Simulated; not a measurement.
# HPbNO4 (P1): notebook, part 2 of 2

The steps go on from the part before.

## 4. Molecular dynamics, PBE

input.yaml reads:

```yaml
crystal:
  lattice:
    - [3.85707, 0.00178, -0.03658]
    - [0.17353, 4.33436, -0.01647]
    - [0.75803, 0.83873, 5.87662]
  atoms:
    - { symbol: H, position: [0.61511, 0.89559, 0.19844] }
    - { symbol: Pb, position: [0.64597, 0.44651, 0.91685] }
    - { symbol: "N", position: [0.71474, 0.2381, 0.50058] }
    - { symbol: O, position: [0.16958, 0.47007, 0.77768] }
    - { symbol: O, position: [0.62919, 0.97045, 0.49845] }
    - { symbol: O, position: [0.56424, 0.92583, 0.03849] }
    - { symbol: O, position: [0.78022, 0.4225, 0.31951] }
hamiltonian:
  xc: pbe
  pseudopotentials: { kind: paw }
kpoints:
  mp_grid: { grid: [3, 3, 2] }
scf:
  occupations: { method: fermi_dirac, width: 0.05 }
md:
  timestep: 0.5
  n_steps: 20
  ensemble: nve
  temperature: 300
  initial_velocities: maxwell_boltzmann
  seed: 1500
```

Potentials or basis: built-in PAW.

Launch:

```
$ dft run input.yaml --threads 8 --pin off --max-ram 20480MiB --backend cpu --events-out ev --progress --plain --runs-dir out
```

The program printed:

```text
Warning: md: disabling space-group detection — thermal motion breaks the input geometry's symmetry, so no spatial operation reduces the k-mesh or symmetrises the density; time reversal is kept, so that k and −k are solved as one point where they differ and the mesh holds both, and exact exchange and, on two spinor components, a DFT+U term hold to it where the run has them: on two components no moment then forms, and a state that bears one, which a typed moment (crystal.atoms[].spin; refused beside efield: under a hybrid functional) reaches, can lie lower, under hf by electronvolts; crystal.symmetry.detect: false (a key that needs symmetry detection or time reversal refuses this as the deck is read) with time_reversal: false beside it drops time reversal too
Warning: RAYON_NUM_THREADS=8 ignored (pool sized by the plan → 8); use --threads N
Engine: dft, aarch64-unknown-linux-gnu
Pseudopotentials: kind: paw
Pseudopotential: H, paw, valence charge 1, recommended cutoff 420 eV (normal), H.paw
Pseudopotential: Pb, paw, valence charge 14, recommended cutoff 420 eV (normal), Pb.paw
Pseudopotential: N, paw, valence charge 5, recommended cutoff 420 eV (normal), N.paw
Pseudopotential: O, paw, valence charge 6, recommended cutoff 420 eV (normal), O.paw
Functional definition: PBE
  parameter kappa = 0.804
  parameter beta = 0.06672455060314922
  exchange = pbe_x(kappa = kappa, mu = beta*pi^2/3)
  correlation = pbe_c(beta = beta)
Crystal: 7 atoms, lattice volume = 98.411 Å³
Basis set: ecut = 420 eV, 1937 PW (Γ), exchange–correlation on 54×60×90 points (8 copies of the dense FFT grid, shifted against one another)
Bands: 29, of which v1, the nominal top of the filled ones, is band 22 counted from 1 (21 counted from 0)
Symmetry: 1 space group operations
k-points: 10 of 18 (time reversal used)
Non-local potential: H, projectors of the file, l = 0: 2, l = 1: 1
Non-local potential: Pb, projectors of the file, l = 0: 2, l = 1: 2, l = 2: 2, l = 3: 2
Non-local potential: N, projectors of the file, l = 0: 2, l = 1: 2, l = 2: 1
Non-local potential: O, projectors of the file, l = 0: 2, l = 1: 2, l = 2: 1
PAW form: soft (Blöchl's): semilocal exchange-correlation on the pseudo side does not see the compensation charge
PAW one-centre angular grid: H, 110 points (default); XC on 64 Gauss nodes
PAW one-centre angular grid: Pb, 590 points (default); XC on 64 Gauss nodes
PAW one-centre angular grid: N, 110 points (default); XC on 64 Gauss nodes
[... 196 lines left out ...]
SCF iter   8: F=-14569.612196 eV  HF=-14569.612196 eV  |F-HF|=2.73e-11  |Δ(HF+E_count)|=   1.01e-9  Δρ=8.05e-7  dr2=3.48e-10  ethr=1.59e-11  ⟨swp⟩=4.9  Hψ=1022  notcnv=0
SCF 21 converged in 8 iterations: F = -14569.612196 eV  dr2 = 3.48e-10
md step    20: t =    10.00 fs  T =   220.0 K  F+E_penalty+E_count = -14569.61219641 eV  E_kin = 0.170599 eV  conserved = -14569.44159702 eV  (8 SCF iters)
SCF converged after 8 iterations
Free energy (F): -14569.612196 eV
Harris-Foulkes:  -14569.612196 eV  (|F-HF|=2.73e-11)
Internal energy: -14569.605207 eV  (E = F + TS)
E sigma→0 (E₀):  -14569.608702 eV
Entropy (-TS):   -0.006989 eV (-0.998 meV/atom)
Fermi energy:    3.364354 eV
--- Per-component energies (eV) ---
  E_band       = -289.482104
  E_kinetic    = 1127.318033
  E_local      = -3545.601941  (includes V_loc(G=0)·N_el)
  E_nonlocal   = 594.845197
  E_hartree    = 1313.895322
  E_xc         = -576.208074
  E_vxc        = -585.685881  (∫ρ·V_xc dr)
  E_paw        = -11172.356712  (= ΣΔE_a)
  E_vpaw       = -508.156688  (= ΣTr[D̂ρ^β])
  E_aug_tail   = 0.008554  (compensation charges beyond the density's cutoff)
  E_ewald      = -2311.505586
  E_smearing   = -0.006989  (= −TS)
  E_closure    = 0.000000  (closes the sum)
  Σ components = -14569.612196   (vs F -14569.612196, Δ=0.00e0)
--- Forces (eV/Å), atoms counted from 1 ---
  atom   1  H      0.10495162     0.30436316    -0.11557488
  atom   2  Pb    -0.56748619    -0.05085934    -0.13915639
  atom   3  N     -0.02210125    -0.15599937     1.34921267
  atom   4  O      0.58054075    -0.13573274     0.01014342
  atom   5  O     -0.20878034    -0.58678541    -0.11922723
  atom   6  O     -0.06699780    -0.10412789     0.24995330
  atom   7  O      0.17987367     0.72914459    -1.23533418
  max |Σ_I F_I| component: 1.67e-5 eV/Å
--- MD trajectory: 20 steps, t = 0.0 → 10.0 fs ---
  final state: T = 220.0 K   F+E_penalty+E_count = -14569.61219641 eV   E_kin = 0.170599 eV
  conserved energy: peak-to-peak 7.107e-4 eV (1.015e-4 eV/atom) over 10.0 fs
```

md.tsv:

```text
# step	time_fs	lagrangian_ev	e_kin_ev	conserved_ev	temperature_k	n_scf	instantaneous_pressure_gpa	pulay_correction_pressure_gpa	volume_ang3	basis_selection	selection_volumetric_strain	selection_max_deviatoric_strain	pulay_correction_read	pulay_correction_kernel_widenings	a_ang	b_ang	c_ang	alpha_deg	beta_deg	gamma_deg	quantum_kinetic_energy_ev	gyration_radius_ang	target_temperature_k	e_deformation_potential
0	0.000000	-1.4569674354e4	2.3266799808e-1	-1.4569441686e4	300.0000	10	nan	nan	nan	nan	nan	nan	nan	nan	nan	nan	nan	nan	nan	nan	nan	nan	nan	0.0000000000e0
1	0.500000	-1.4569672066e4	2.3043320841e-1	-1.4569441633e4	297.1185	9	nan	nan	nan	nan	nan	nan	nan	nan	nan	nan	nan	nan	nan	nan	nan	nan	nan	0.0000000000e0
2	1.000000	-1.4569665190e4	2.2367183032e-1	-1.4569441518e4	288.4004	9	nan	nan	nan	nan	nan	nan	nan	nan	nan	nan	nan	nan	nan	nan	nan	nan	nan	0.0000000000e0
3	1.500000	-1.4569655512e4	2.1412630033e-1	-1.4569441386e4	276.0925	9	nan	nan	nan	nan	nan	nan	nan	nan	nan	nan	nan	nan	nan	nan	nan	nan	nan	0.0000000000e0
4	2.000000	-1.4569645130e4	2.0385622395e-1	-1.4569441274e4	262.8504	9	nan	nan	nan	nan	nan	nan	nan	nan	nan	nan	nan	nan	nan	nan	nan	nan	nan	0.0000000000e0
5	2.500000	-1.4569635843e4	1.9463719563e-1	-1.4569441206e4	250.9634	3	nan	nan	nan	nan	nan	nan	nan	nan	nan	nan	nan	nan	nan	nan	nan	nan	nan	0.0000000000e0
[... 13 lines left out ...]
19	9.500000	-1.4569606512e4	1.6494023616e-1	-1.4569441572e4	212.6724	3	nan	nan	nan	nan	nan	nan	nan	nan	nan	nan	nan	nan	nan	nan	nan	nan	nan	0.0000000000e0
20	10.000000	-1.4569612196e4	1.7059938775e-1	-1.4569441597e4	219.9693	8	nan	nan	nan	nan	nan	nan	nan	nan	nan	nan	nan	nan	nan	nan	nan	nan	nan	0.0000000000e0
```

Run time: 7.9 s. Hardware: 8 threads of Arm Neoverse V2, shared host; peak memory 0.43 GiB.

Step by step:
| step | potential energy change (eV) | largest force (eV/Å) | temperature (K) |
| --- | --- | --- | --- |
| 1 | 0.0000 | 0.1002 | 300 |
| 2 | 0.0023 | 0.4257 | 297 |
| 3 | 0.0092 | 0.7518 | 288 |
| 4 | 0.0188 | 1.0047 | 276 |
| 5 | 0.0292 | 1.1744 | 263 |
| 6 | 0.0385 | 1.2560 | 251 |
| 7 | 0.0456 | 1.3361 | 242 |
| 8 | 0.0504 | 1.5557 | 236 |
| 9 | 0.0535 | 1.7569 | 231 |
| 10 | 0.0565 | 1.9335 | 227 |
| 11 | 0.0609 | 2.0800 | 222 |
| 12 | 0.0679 | 2.1914 | 213 |
| 13 | 0.0772 | 2.2640 | 201 |
| 14 | 0.0872 | 2.2952 | 188 |
| 15 | 0.0951 | 2.2840 | 178 |
| 16 | 0.0981 | 2.2308 | 174 |
| 17 | 0.0950 | 2.1376 | 178 |
| 18 | 0.0870 | 2.0076 | 188 |
| 19 | 0.0768 | 1.8455 | 201 |
| 20 | 0.0678 | 1.6562 | 213 |
| 21 | 0.0622 | 1.4457 | 220 |

Caveat: the k mesh is coarse (spacing up to 0.55 Å⁻¹), so the values aren't converged.

## 5. The runs side by side

```tsv
task	level	cell	k mesh	temperature	mesh quality	gap on the mesh (eV)	pressure (GPa)	relaxed volume (Å³/atom)	largest force (eV/Å)
relaxation of cell and atoms	LDA	relaxed	5 × 5 × 4	-	not flagged	0.80	0.0	11.54	0.01
relaxation of cell and atoms	PBE+D3(BJ)	relaxed	5 × 5 × 4	-	not flagged	0.30	0.0	12.91	0.01
molecular dynamics	PBE	as given	3 × 3 × 2	300 K	coarse	-	-	-	-
```

Alike in all rows: potentials or basis built-in PAW; no spin polarisation; cutoff (eV) 420; smearing fermi-dirac 0.05 eV.

Caveats: some runs use coarse meshes; odd divisions of the mesh miss points on the zone boundary, where band edges often lie, so the gap on the mesh can be too wide (some runs); the plane-wave basis is chosen anew once the cell has moved, so the energies of steps on either side of that aren't comparable (some runs); spin-orbit coupling is left out, which as a rule narrows the gap of such compounds by several tenths of an eV (some runs); the volume moved by over 15 % (some runs); the PAW data sets come from PBE, with cores solved anew for the run's functional, which leaves a small shift of forces and pressure (some runs).

Absolute energies hang on the potentials; compare differences alone.
